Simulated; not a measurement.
# Ta2O5: further runs on a relaxed guess, part 2 of 3

This session takes a relaxed cell of Ta2O5 and sets out to compute bands, density of states and charges, tighten the relaxation, test it by its phonons and get its elastic tensor.

DFT PBE, scalar-relativistic, plane waves, PAW. Earlier steps stand in the parts before.

## 4. Tight relaxation for the response runs, on the response runs' mesh and smearing

The input, input.yaml:

```yaml
crystal:
  lattice:
    - [6.6196406815, 0.0, 0.0]
    - [-3.3098203408, 5.732776994, 0.0]
    - [0.0, 0.0, 3.9010472295]
  atoms:
    - { symbol: Ta, position: [0.3333333333, 0.6666666667, 0.5] }
    - { symbol: Ta, position: [0.6666666667, 0.3333333333, 0.5] }
    - { symbol: O, position: [0.3333333333, 0.6666666667, 0.0] }
    - { symbol: O, position: [0.0, 0.5, 0.5] }
    - { symbol: O, position: [0.5, 0.5, 0.5] }
    - { symbol: O, position: [0.5, 0.0, 0.5] }
    - { symbol: O, position: [0.6666666667, 0.3333333333, 0.0] }
basis:
  ecutwfc: 420
kpoints:
  mp_grid: { grid: [6, 6, 8] }
hamiltonian:
  xc: pbe
scf:
  occupations: { method: fixed }
output:
  forces: true
  stress: true
  eigenvalues: true
relax:
  adjacent_minimum: "off"
  f_tol: 0.001
  max_steps: 60
  cell: { stress_tol: 0.01 }
```

On the command line:

```
$ dft run input.yaml --threads 1 --pin off --max-ram 2560MiB --backend cpu --events-out ev --progress --plain --runs-dir out
```

The program printed:

```text
Warning: RAYON_NUM_THREADS=1 ignored (pool sized by the plan → 1); use --threads N
[... 9 set-up lines as earlier in the session ...]
Crystal: 7 atoms, lattice volume = 148.041 Å³
Basis set: ecut = 420 eV, 2881 PW (Γ), exchange–correlation on 90×90×54 points (8 copies of the dense FFT grid, shifted against one another)
Bands: 35, of which v1, the nominal top of the filled ones, is band 28 counted from 1 (27 counted from 0)
[... 2 set-up lines as earlier in the session ...]
k-points: 35 of 288
[... 8 set-up lines as earlier in the session ...]
SCF iter   1: F=—  HF=-22708.731843 eV  |F-HF|=—  |Δ(HF+E_count)|=         —  Δρ=3.42e-3  dr2=1.22e-2  ethr=1.77e-3  ⟨swp⟩=4.5  Hψ=4504  notcnv=0  defer=166
preconditioner: auto → Resta (q_TF=auto, 2.320 Å⁻¹)  ε∞=4.0  [insulator: Δε(μ)=2.476 eV  Ē_g=11.231 eV  n_scr=32 (ndim 8)  ℏωp=19.3 eV  f_vac=0.364  ε∞_Penn≈4.0  vacuum switching on, ρ_ref=9.1e-3 e/Å³]
SCF iter   2: F=—  HF=-22708.731988 eV  |F-HF|=—  |Δ(HF+E_count)|=   1.45e-4  Δρ=1.73e-3  dr2=2.07e-3  ethr=2.18e-5  ⟨swp⟩=2.0  Hψ=2128  notcnv=0  defer=169
SCF iter   3: F=—  HF=-22708.732482 eV  |F-HF|=—  |Δ(HF+E_count)|=   4.93e-4  Δρ=8.02e-4  dr2=4.71e-4  ethr=3.70e-6  ⟨swp⟩=2.0  Hψ=1753  notcnv=0  defer=170
SCF iter   4: F=—  HF=-22708.733093 eV  |F-HF|=—  |Δ(HF+E_count)|=   6.11e-4  Δρ=3.03e-4  dr2=7.63e-5  ethr=8.40e-7  ⟨swp⟩=2.1  Hψ=1526  notcnv=0  defer=121
SCF iter   5: F=—  HF=-22708.733844 eV  |F-HF|=—  |Δ(HF+E_count)|=   7.52e-4  Δρ=6.91e-5  dr2=5.99e-6  ethr=1.36e-7  ⟨swp⟩=2.1  Hψ=1741  notcnv=0  defer=92
SCF iter   6: F=—  HF=-22708.733851 eV  |F-HF|=—  |Δ(HF+E_count)|=   6.63e-6  Δρ=1.15e-5  dr2=2.08e-7  ethr=1.07e-8  ⟨swp⟩=2.0  Hψ=1617  notcnv=0  defer=97
SCF iter   7: F=-22708.733851 eV  HF=-22708.733851 eV  |F-HF|=3.65e-9  |Δ(HF+E_count)|=   3.24e-7  Δρ=2.03e-6  dr2=6.19e-9  ethr=1.79e-10  ⟨swp⟩=11.1  Hψ=5480  notcnv=0
SCF 1 converged in 7 iterations: F = -22708.733851 eV  dr2 = 6.19e-9
relax step   1: F+E_penalty+E_count = -22708.73385120 eV  Δ(F+E_penalty+E_count) = +0.000e0 eV  max|allowed force component| = 3.172e-17 eV/Å  Δτ_max = 0.0000 Å  P = -0.012 GPa  Ω = 148.041 Å³  (7 SCF iters, dr2 threshold 1.00e-7 eV, accepted)
Crystal: 7 atoms, lattice volume = 148.026 Å³
Initial density: handed on by an earlier stage of this run
Initial wavefunctions: those handed on with the density
iter 1 solved again at ethr=7.25e-10 eV; its pass at ethr=3.10e-3 eV (dr2=4.06e-7 eV) is discarded
SCF iter   1: F=—  HF=-22708.733190 eV  |F-HF|=—  |Δ(HF+E_count)|=         —  Δρ=1.74e-5  dr2=3.36e-7  ethr=7.25e-10  ⟨swp⟩=2.5  Hψ=4742  notcnv=0
preconditioner: auto → Resta (q_TF=auto, 2.320 Å⁻¹)  ε∞=4.0  [insulator: Δε(μ)=2.492 eV  Ē_g=11.222 eV  n_scr=32 (ndim 8)  ℏωp=19.3 eV  f_vac=0.363  ε∞_Penn≈4.0  vacuum switching on, ρ_ref=9.1e-3 e/Å³]
SCF iter   2: F=—  HF=-22708.733888 eV  |F-HF|=—  |Δ(HF+E_count)|=   6.98e-4  Δρ=1.14e-5  dr2=1.60e-7  ethr=5.99e-10  ⟨swp⟩=3.0  Hψ=2343  notcnv=0
SCF iter   3: F=—  HF=-22708.733888 eV  |F-HF|=—  |Δ(HF+E_count)|=   2.65e-8  Δρ=5.61e-6  dr2=3.40e-8  ethr=2.85e-10  ⟨swp⟩=2.0  Hψ=1740  notcnv=0
SCF iter   4: F=—  HF=-22708.733888 eV  |F-HF|=—  |Δ(HF+E_count)|=   3.49e-9  Δρ=1.80e-6  dr2=9.18e-9  ethr=6.07e-11  ⟨swp⟩=2.2  Hψ=1678  notcnv=0
SCF iter   5: F=—  HF=-22708.733888 eV  |F-HF|=—  |Δ(HF+E_count)|=   2.14e-9  Δρ=1.01e-6  dr2=1.60e-9  ethr=1.64e-11  ⟨swp⟩=2.0  Hψ=1617  notcnv=0
SCF iter   6: F=—  HF=-22708.733888 eV  |F-HF|=—  |Δ(HF+E_count)|=  1.16e-10  Δρ=8.06e-7  dr2=6.11e-10  ethr=1.00e-12  ⟨swp⟩=6.7  Hψ=5356  notcnv=0
SCF iter   7: F=-22708.733888 eV  HF=-22708.733888 eV  |F-HF|=3.64e-12  |Δ(HF+E_count)|=  3.27e-11  Δρ=1.84e-7  dr2=2.08e-11  ethr=1.00e-12  ⟨swp⟩=4.2  Hψ=3879  notcnv=0
SCF 2 converged in 7 iterations: F = -22708.733888 eV  dr2 = 2.08e-11
relax step   2: F+E_penalty+E_count = -22708.73388753 eV  Δ(F+E_penalty+E_count) = -3.633e-5 eV  max|allowed force component| = 1.859e-17 eV/Å  Δτ_max = 0.0000 Å  P = +0.001 GPa  Ω = 148.026 Å³  energy of the carried Pulay correction = +3.576e-5 eV  (7 SCF iters, dr2 threshold 5.59e-10 eV, accepted)
Initial wavefunctions: pseudopotential atomic-orbital guess (no wavefunctions were taken with the density)
iter 1 solved again at ethr=2.12e-8 eV; its pass at ethr=3.10e-3 eV (dr2=1.19e-5 eV) is discarded
SCF iter   1: F=—  HF=-22708.733138 eV  |F-HF|=—  |Δ(HF+E_count)|=         —  Δρ=1.46e-5  dr2=1.20e-7  ethr=2.12e-8  ⟨swp⟩=3.9  Hψ=8132  notcnv=0  defer=170
preconditioner: auto → Resta (q_TF=auto, 2.320 Å⁻¹)  ε∞=4.0  [insulator: Δε(μ)=2.492 eV  Ē_g=11.228 eV  n_scr=32 (ndim 8)  ℏωp=19.3 eV  f_vac=0.363  ε∞_Penn≈4.0  vacuum switching on, ρ_ref=9.1e-3 e/Å³]
SCF iter   2: F=—  HF=-22708.733836 eV  |F-HF|=—  |Δ(HF+E_count)|=   6.98e-4  Δρ=1.10e-5  dr2=1.34e-7  ethr=2.14e-10  ⟨swp⟩=3.0  Hψ=2724  notcnv=0  defer=147
SCF iter   3: F=—  HF=-22708.733836 eV  |F-HF|=—  |Δ(HF+E_count)|=   2.20e-8  Δρ=5.26e-6  dr2=1.78e-8  ethr=2.14e-10  ⟨swp⟩=2.0  Hψ=1554  notcnv=0  defer=147
SCF iter   4: F=—  HF=-22708.733836 eV  |F-HF|=—  |Δ(HF+E_count)|=  2.44e-10  Δρ=3.68e-6  dr2=7.67e-9  ethr=3.17e-11  ⟨swp⟩=1.0  Hψ=1142  notcnv=0  defer=147
SCF iter   5: F=—  HF=-22708.733836 eV  |F-HF|=—  |Δ(HF+E_count)|=   1.04e-9  Δρ=1.22e-6  dr2=8.27e-10  ethr=1.37e-11  ⟨swp⟩=2.1  Hψ=1503  notcnv=0  defer=147
SCF iter   6: F=—  HF=-22708.733836 eV  |F-HF|=—  |Δ(HF+E_count)|=  1.24e-10  Δρ=6.70e-7  dr2=2.45e-10  ethr=1.48e-12  ⟨swp⟩=1.2  Hψ=1215  notcnv=0  defer=147
SCF iter   7: F=—  HF=-22708.733836 eV  |F-HF|=—  |Δ(HF+E_count)|=  2.91e-11  Δρ=3.61e-7  dr2=7.29e-11  ethr=1.00e-12  ⟨swp⟩=1.0  Hψ=1142  notcnv=0  defer=147
SCF iter   8: F=—  HF=-22708.733836 eV  |F-HF|=—  |Δ(HF+E_count)|=  2.91e-11  Δρ=1.27e-7  dr2=8.60e-12  ethr=1.00e-12  ⟨swp⟩=1.0  Hψ=1142  notcnv=0  defer=147
SCF iter   9: F=-22708.733836 eV  HF=-22708.733836 eV  |F-HF|=7.28e-12  |Δ(HF+E_count)|=  1.09e-11  Δρ=3.43e-8  dr2=6.86e-13  ethr=1.00e-12  ⟨swp⟩=11.6  Hψ=6289  notcnv=0
SCF 3 converged in 9 iterations: F = -22708.733836 eV  dr2 = 6.86e-13
relax step   3: F+E_penalty+E_count = -22708.73383588 eV  Δ(F+E_penalty+E_count) = +5.165e-5 eV  max|allowed force component| = 2.263e-17 eV/Å  Δτ_max = 0.0000 Å  P = +0.001 GPa  Ω = 148.026 Å³  stress off target by 2.13e-3 GPa  SCF on the basis re-selected at this cell (its energy is not comparable with the rows above)  (9 SCF iters)
basis re-selected at this cell: Δ(F+E_penalty+E_count) = +5.165e-5 eV, ΔP = -0.000 GPa vs the last step (what re-selecting the basis moved, of the pressure what is left beyond the Pulay correction that the steps carried, after the strain that the cell walked since its last selection, with what the two solves' SCF thresholds leave and, on support functions, any second-order correction that the steps lacked; it is no measure of the basis error at this ecutwfc). This SCF's stress stands 2.13e-3 GPa from its target on what of the cell is left free (relax.cell.stress_tol is 1.00e-2 GPa) and its largest allowed force component is 2.26e-17 eV/Å (relax.f_tol is 1.00e-3 eV/Å): within both
SCF converged after 9 iterations
Free energy (F): -22708.733836 eV
Harris-Foulkes:  -22708.733836 eV  (|F-HF|=7.28e-12)
Internal energy: -22708.733836 eV  (E = F + TS)
E sigma→0 (E₀):  -22708.733836 eV
Fermi energy:    2.520400 eV
--- Per-component energies (eV) ---
  E_band       = -792.545582
  E_kinetic    = 1596.631194
  E_local      = -6633.609996  (includes V_loc(G=0)·N_el)
  E_nonlocal   = 269.839405
  E_hartree    = 2626.062236
  E_xc         = -800.665510
  E_vxc        = -871.469154  (∫ρ·V_xc dr)
  E_paw        = -17584.966505  (= ΣΔE_a)
  E_vpaw       = -406.073933  (= ΣTr[D̂ρ^β])
  E_aug_tail   = 0.012435  (compensation charges beyond the density's cutoff)
  E_ewald      = -2182.037095
  E_smearing   = -0.000000  (= −TS)
  E_closure    = 0.000000  (closes the sum)
  Σ components = -22708.733836   (vs F -22708.733836, Δ=0.00e0)
--- Forces (eV/Å), atoms counted from 1 ---
  atom   1  Ta     0.00000000    -0.00000000     0.00000000
  atom   2  Ta    -0.00000000     0.00000000     0.00000000
  atom   3  O      0.00000000    -0.00000000     0.00000000
  atom   4  O     -0.00000000     0.00000000     0.00000000
  atom   5  O      0.00000000    -0.00000000     0.00000000
  atom   6  O      0.00000000     0.00000000     0.00000000
  atom   7  O     -0.00000000     0.00000000     0.00000000
  max |Σ_I F_I| component: 3.47e-18 eV/Å
--- Stress (GPa, compression-positive) ---
       -0.000317       0.000000       0.000000
        0.000000      -0.000317       0.000000
        0.000000       0.000000       0.002134
  P = ⅓ Tr σ = 0.0005 GPa (0.005 kbar)
--- Band table (eV; the first three rows and the last of 35) ---
  k-point 0: bands = ["-65.1025", "-65.1015", "-31.8618", "-31.8618", "-31.7516", "-31.7516", "-31.5144", "-31.5048", "-15.2154", "-14.3010", "-14.2596", "-14.2596", "-14.2368", "-3.0481", "-2.4126", "-2.4126", "-0.2938", "-0.2938", "0.0188", "0.0188", "0.2692", "0.7522", "1.2539", "1.2539", "1.3719", "1.8756", "1.8756", "2.0307", "5.0129", "5.0129", "6.0918", "6.0918", "6.7508", "7.5013", "7.5013"]
  k-point 1: bands = ["-65.1025", "-65.1014", "-31.8611", "-31.8611", "-31.7509", "-31.7509", "-31.5305", "-31.5208", "-15.1872", "-14.2563", "-14.2563", "-14.1236", "-14.0863", "-3.0456", "-2.4080", "-2.4080", "-0.6706", "-0.6706", "-0.0299", "0.0258", "0.0258", "0.6276", "0.7567", "1.4905", "1.5316", "1.5316", "1.6080", "1.6080", "5.5398", "5.5398", "6.0769", "6.0769", "6.9105", "7.7061", "7.7061"]
  k-point 2: bands = ["-65.1023", "-65.1012", "-31.8593", "-31.8593", "-31.7494", "-31.7494", "-31.5691", "-31.5591", "-15.1386", "-14.2483", "-14.2483", "-13.6699", "-13.6606", "-3.0414", "-2.3967", "-2.3967", "-1.2625", "-1.2625", "-1.1267", "-0.9132", "0.0433", "0.0433", "0.7676", "0.8711", "0.9355", "0.9355", "2.1175", "2.1175", "6.0584", "6.0584", "6.6161", "6.6161", "7.3568", "8.2617", "8.2617"]
  k-point 34: bands = ["-65.1015", "-65.1015", "-31.8615", "-31.8025", "-31.8025", "-31.7425", "-31.6176", "-31.6176", "-14.6848", "-14.6848", "-14.2419", "-12.9157", "-12.9157", "-2.9086", "-2.9086", "-2.4760", "-2.4760", "-1.8750", "-1.8045", "-1.2466", "-1.2466", "-0.7031", "0.1484", "0.1960", "0.1960", "1.9298", "1.9298", "2.4760", "8.0840", "8.1034", "8.1034", "8.1082", "8.5034", "8.5034", "8.6829"]
--- Relaxed structure (2 steps of the walk, 2 accepted, 1 SCFs on fresh bases) ---
  F+E_penalty+E_count = -22708.73383588 eV   max|allowed force component| = 2.263e-17 eV/Å   (the final SCF, on the basis selected at the relaxed cell)
  cell:  # Å, volume = 148.0264 Å³
    - [6.619378089285355, 2.8866318638447756e-11, 0.0]
    - [-3.3096890446676763, 5.732549582560782, 0.0]
    - [0.0, 0.0, 3.900984789101966]
  atoms:
    - { symbol: Ta, position: [0.33333333333333326, 0.6666666666666666, 0.49999999999999994] }
    - { symbol: Ta, position: [0.6666666666666666, 0.3333333333333333, 0.49999999999999994] }
    - { symbol: O, position: [0.33333333333333326, 0.6666666666666666, 0.0] }
    - { symbol: O, position: [5.551115123125783e-17, 0.5, 0.49999999999999994] }
    - { symbol: O, position: [0.5, 0.5, 0.49999999999999994] }
    - { symbol: O, position: [0.5, 0.0, 0.49999999999999994] }
    - { symbol: O, position: [0.6666666666666666, 0.3333333333333333, 0.0] }
```

Run time: 39 s. Hardware: 1 thread of Arm Neoverse V1, shared host; peak memory 0.45 GiB.

The steps of the relaxation:

| step | energy from step 1 (eV/cell) | largest force component (eV/Å) | pressure (GPa) | volume (Å³) |
| --- | --- | --- | --- | --- |
| 1 | 0.0000 | 0.0000 | -0.01 | 148.04 |
| 2 | 0.0000 | 0.0000 | 0.00 | 148.03 |
| 3 | 0.0000 | 0.0000 | 0.00 | 148.03 |

Step 1 is the start. Step 3 repeats the geometry before it on a plane-wave basis chosen anew for that cell, so its energy need not be comparable with the rows above.

|  | before | after | change |
| --- | --- | --- | --- |
| a (Å) | 6.620 | 6.619 | 0.0 % |
| b (Å) | 6.620 | 6.619 | 0.0 % |
| c (Å) | 3.901 | 3.901 | 0.0 % |
| volume (Å³/atom) | 21.15 | 21.15 | 0.0 % |
| shortest distance (Å) | 1.911 | 1.911 | 0.0 % |
| space group (0.01 Å) | P6/mmm | P6/mmm | same |

The run keeps the 24 symmetry operations of the start, so it could not have lowered the symmetry.

## 5. Phonon dispersion

input.yaml: that of step 4 with these lines changed.

```diff
@@ -2,5 +2,5 @@
   lattice:
-    - [6.6196406815, 0.0, 0.0]
-    - [-3.3098203408, 5.732776994, 0.0]
-    - [0.0, 0.0, 3.9010472295]
+    - [6.6193780893, 0.0, 0.0]
+    - [-3.3096890447, 5.7325495826, 0.0]
+    - [0.0, 0.0, 3.9009847891]
   atoms:
@@ -22,9 +22,15 @@
 output:
-  forces: true
-  stress: true
   eigenvalues: true
-relax:
-  adjacent_minimum: "off"
-  f_tol: 0.001
-  max_steps: 60
-  cell: { stress_tol: 0.01 }
+phonons:
+  method: dfpt
+  dielectric: true
+  rigid_motions: translations
+  eigenvectors: true
+  qmesh: [1, 1, 2]
+  temperatures: { t_max: 1000, t_step: 100 }
+  qpath:
+    path:
+      - [[0.0, 0.0, 0.0], [0.5, 0.0, 0.0], [0.33333333, 0.33333333, 0.0], [0.0, 0.0, 0.0], [0.0, 0.0, 0.5], [0.5, 0.0, 0.5], [0.33333333, 0.33333333, 0.5], [0.0, 0.0, 0.5]]
+      - [[0.5, 0.0, 0.5], [0.5, 0.0, 0.0]]
+      - [[0.33333333, 0.33333333, 0.5], [0.33333333, 0.33333333, 0.0]]
+    npoints: 8
```

On the command line:

```
$ dft run input.yaml --threads 1 --pin off --max-ram 2560MiB --backend cpu --events-out ev --progress --plain --runs-dir out
```

The program printed:

```text
Warning: phonons: the dynamical matrix that this run interpolates holds no multipole term above the dipole-dipole one, and a site of this crystal is no centre of inversion, so its interpolated transverse optical and acoustic branches and sound speeds can stay off near Gamma, and the density of states and the thermodynamics with them. What a run solves at a wave vector of phonons.qpoints, Gamma apart, where the deck admits one, is free of this, and under fd what a larger phonons.supercell samples
Warning: RAYON_NUM_THREADS=1 ignored (pool sized by the plan → 1); use --threads N
[... 9 set-up lines as earlier in the session ...]
Crystal: 7 atoms, lattice volume = 148.026 Å³
Basis set: ecut = 420 eV, 2881 PW (Γ), exchange–correlation on 90×90×54 points (8 copies of the dense FFT grid, shifted against one another)
Bands: 35, of which v1, the nominal top of the filled ones, is band 28 counted from 1 (27 counted from 0)
[... 1 set-up line as earlier in the session ...]
k-points: 148 of 288 (irreducible under 1 space group operation, time reversal used)
[... 8 set-up lines as earlier in the session ...]
SCF iter   1: F=—  HF=-22708.732437 eV  |F-HF|=—  |Δ(HF+E_count)|=         —  Δρ=3.43e-3  dr2=1.22e-2  ethr=1.77e-3  ⟨swp⟩=4.4  Hψ=18994  notcnv=0  defer=710
preconditioner: auto → Resta (q_TF=auto, 2.320 Å⁻¹)  ε∞=4.0  [insulator: Δε(μ)=2.476 eV  Ē_g=11.232 eV  n_scr=32 (ndim 8)  ℏωp=19.3 eV  f_vac=0.364  ε∞_Penn≈4.0  vacuum switching on, ρ_ref=9.1e-3 e/Å³]
SCF iter   2: F=—  HF=-22708.732646 eV  |F-HF|=—  |Δ(HF+E_count)|=   2.09e-4  Δρ=1.73e-3  dr2=2.07e-3  ethr=2.18e-5  ⟨swp⟩=2.0  Hψ=8960  notcnv=0  defer=731
SCF iter   3: F=—  HF=-22708.733162 eV  |F-HF|=—  |Δ(HF+E_count)|=   5.17e-4  Δρ=8.02e-4  dr2=4.70e-4  ethr=3.70e-6  ⟨swp⟩=2.0  Hψ=7450  notcnv=0  defer=732
SCF iter   4: F=—  HF=-22708.733775 eV  |F-HF|=—  |Δ(HF+E_count)|=   6.13e-4  Δρ=3.05e-4  dr2=7.73e-5  ethr=8.40e-7  ⟨swp⟩=2.0  Hψ=6527  notcnv=0  defer=562
SCF iter   5: F=—  HF=-22708.733826 eV  |F-HF|=—  |Δ(HF+E_count)|=   5.06e-5  Δρ=6.92e-5  dr2=6.55e-6  ethr=1.38e-7  ⟨swp⟩=2.0  Hψ=6996  notcnv=0  defer=377
SCF iter   6: F=—  HF=-22708.733836 eV  |F-HF|=—  |Δ(HF+E_count)|=   1.05e-5  Δρ=1.14e-5  dr2=2.16e-7  ethr=1.17e-8  ⟨swp⟩=2.0  Hψ=6939  notcnv=0  defer=336
SCF iter   7: F=—  HF=-22708.733836 eV  |F-HF|=—  |Δ(HF+E_count)|=   5.87e-7  Δρ=2.13e-6  dr2=6.97e-9  ethr=3.86e-10  ⟨swp⟩=2.0  Hψ=7321  notcnv=0  defer=334
SCF iter   8: F=—  HF=-22708.733836 eV  |F-HF|=—  |Δ(HF+E_count)|=   5.61e-9  Δρ=2.99e-7  dr2=2.01e-10  ethr=1.24e-11  ⟨swp⟩=2.0  Hψ=6825  notcnv=0  defer=334
SCF iter   9: F=-22708.733836 eV  HF=-22708.733836 eV  |F-HF|=0.00e0  |Δ(HF+E_count)|=  1.46e-11  Δρ=7.60e-8  dr2=1.27e-11  ethr=1.00e-12  ⟨swp⟩=13.2  Hψ=29838  notcnv=0
SCF 1 converged in 9 iterations: F = -22708.733836 eV  dr2 = 1.27e-11
DFPT response loops at Γ: preconditioner auto → none (the input reference at scf.mixing.eps_inf says where Resta's filter doesn't serve); β = 0.50; Broyden in place of MSR1
the run's response loops start from zero, take more passes and end by a threshold: the memory limit or budget leaves too little room for the subspace of the ground state's own states beside the solves, or none could be made (phonons.method)
WARN: field response: ε∞, Z* and everything formed from them stand on the 6×6×8 k-mesh, whose period is 16.57 times the interband length at k = (0.0000, 0.0000, 0.0000), direct gap 2.982 eV, 14 or more, which is no proof that they serve; for the points inside a basis there was no room: the run's memory limit does not hold the making of the basis
NSCF: frozen V_eff on 35 k-points
NSCF: frozen V_eff on 70 k-points
DFPT response loops at q = (0, 0, -0.5) (fractional): preconditioner auto → none (the input reference at scf.mixing.eps_inf says where Resta's filter doesn't serve); β = 0.50; Anderson in place of MSR1
```

Wall time 31 min (1 thread of Arm Neoverse V1, shared host).

It was stopped at the time limit.

## 6. Linear response at Γ

input.yaml: that of step 5 with these lines changed.

```diff
@@ -28,9 +28 @@
   eigenvectors: true
-  qmesh: [1, 1, 2]
-  temperatures: { t_max: 1000, t_step: 100 }
-  qpath:
-    path:
-      - [[0.0, 0.0, 0.0], [0.5, 0.0, 0.0], [0.33333333, 0.33333333, 0.0], [0.0, 0.0, 0.0], [0.0, 0.0, 0.5], [0.5, 0.0, 0.5], [0.33333333, 0.33333333, 0.5], [0.0, 0.0, 0.5]]
-      - [[0.5, 0.0, 0.5], [0.5, 0.0, 0.0]]
-      - [[0.33333333, 0.33333333, 0.5], [0.33333333, 0.33333333, 0.0]]
-    npoints: 8
```

On the command line:

```
$ dft run input.yaml --threads 1 --pin off --max-ram 2560MiB --backend cpu --events-out ev --progress --plain --runs-dir out
```

The program printed:

```text
Warning: RAYON_NUM_THREADS=1 ignored (pool sized by the plan → 1); use --threads N
[... 9 set-up lines as earlier in the session ...]
Crystal: 7 atoms, lattice volume = 148.026 Å³
Basis set: ecut = 420 eV, 2881 PW (Γ), exchange–correlation on 90×90×54 points (8 copies of the dense FFT grid, shifted against one another)
Bands: 35, of which v1, the nominal top of the filled ones, is band 28 counted from 1 (27 counted from 0)
[... 1 set-up line as earlier in the session ...]
k-points: 148 of 288 (irreducible under 1 space group operation, time reversal used)
[... 8 set-up lines as earlier in the session ...]
SCF iter   1: F=—  HF=-22708.732437 eV  |F-HF|=—  |Δ(HF+E_count)|=         —  Δρ=3.43e-3  dr2=1.22e-2  ethr=1.77e-3  ⟨swp⟩=4.4  Hψ=18994  notcnv=0  defer=710
preconditioner: auto → Resta (q_TF=auto, 2.320 Å⁻¹)  ε∞=4.0  [insulator: Δε(μ)=2.476 eV  Ē_g=11.232 eV  n_scr=32 (ndim 8)  ℏωp=19.3 eV  f_vac=0.364  ε∞_Penn≈4.0  vacuum switching on, ρ_ref=9.1e-3 e/Å³]
SCF iter   2: F=—  HF=-22708.732646 eV  |F-HF|=—  |Δ(HF+E_count)|=   2.09e-4  Δρ=1.73e-3  dr2=2.07e-3  ethr=2.18e-5  ⟨swp⟩=2.0  Hψ=8960  notcnv=0  defer=731
SCF iter   3: F=—  HF=-22708.733162 eV  |F-HF|=—  |Δ(HF+E_count)|=   5.17e-4  Δρ=8.02e-4  dr2=4.70e-4  ethr=3.70e-6  ⟨swp⟩=2.0  Hψ=7450  notcnv=0  defer=732
SCF iter   4: F=—  HF=-22708.733775 eV  |F-HF|=—  |Δ(HF+E_count)|=   6.13e-4  Δρ=3.05e-4  dr2=7.73e-5  ethr=8.40e-7  ⟨swp⟩=2.0  Hψ=6527  notcnv=0  defer=562
SCF iter   5: F=—  HF=-22708.733826 eV  |F-HF|=—  |Δ(HF+E_count)|=   5.06e-5  Δρ=6.92e-5  dr2=6.55e-6  ethr=1.38e-7  ⟨swp⟩=2.0  Hψ=6996  notcnv=0  defer=377
SCF iter   6: F=—  HF=-22708.733836 eV  |F-HF|=—  |Δ(HF+E_count)|=   1.05e-5  Δρ=1.14e-5  dr2=2.16e-7  ethr=1.17e-8  ⟨swp⟩=2.0  Hψ=6939  notcnv=0  defer=336
SCF iter   7: F=—  HF=-22708.733836 eV  |F-HF|=—  |Δ(HF+E_count)|=   5.87e-7  Δρ=2.13e-6  dr2=6.97e-9  ethr=3.86e-10  ⟨swp⟩=2.0  Hψ=7321  notcnv=0  defer=334
SCF iter   8: F=—  HF=-22708.733836 eV  |F-HF|=—  |Δ(HF+E_count)|=   5.61e-9  Δρ=2.99e-7  dr2=2.01e-10  ethr=1.24e-11  ⟨swp⟩=2.0  Hψ=6825  notcnv=0  defer=334
SCF iter   9: F=-22708.733836 eV  HF=-22708.733836 eV  |F-HF|=0.00e0  |Δ(HF+E_count)|=  1.46e-11  Δρ=7.60e-8  dr2=1.27e-11  ethr=1.00e-12  ⟨swp⟩=13.2  Hψ=29838  notcnv=0
SCF 1 converged in 9 iterations: F = -22708.733836 eV  dr2 = 1.27e-11
DFPT response loops at Γ: preconditioner auto → none (the input reference at scf.mixing.eps_inf says where Resta's filter doesn't serve); β = 0.50; Broyden in place of MSR1
the run's response loops start from zero, take more passes and end by a threshold: the memory limit or budget leaves too little room for the subspace of the ground state's own states beside the solves, or none could be made (phonons.method)
WARN: field response: ε∞, Z* and everything formed from them stand on the 6×6×8 k-mesh, whose period is 16.57 times the interband length at k = (0.0000, 0.0000, 0.0000), direct gap 2.982 eV, 14 or more, which is no proof that they serve; for the points inside a basis there was no room: the run's memory limit does not hold the making of the basis
```

It took 10 min on 1 thread of Arm Neoverse V1, shared host.

It was stopped at the time limit.

(Continued in part 3 of 3.)
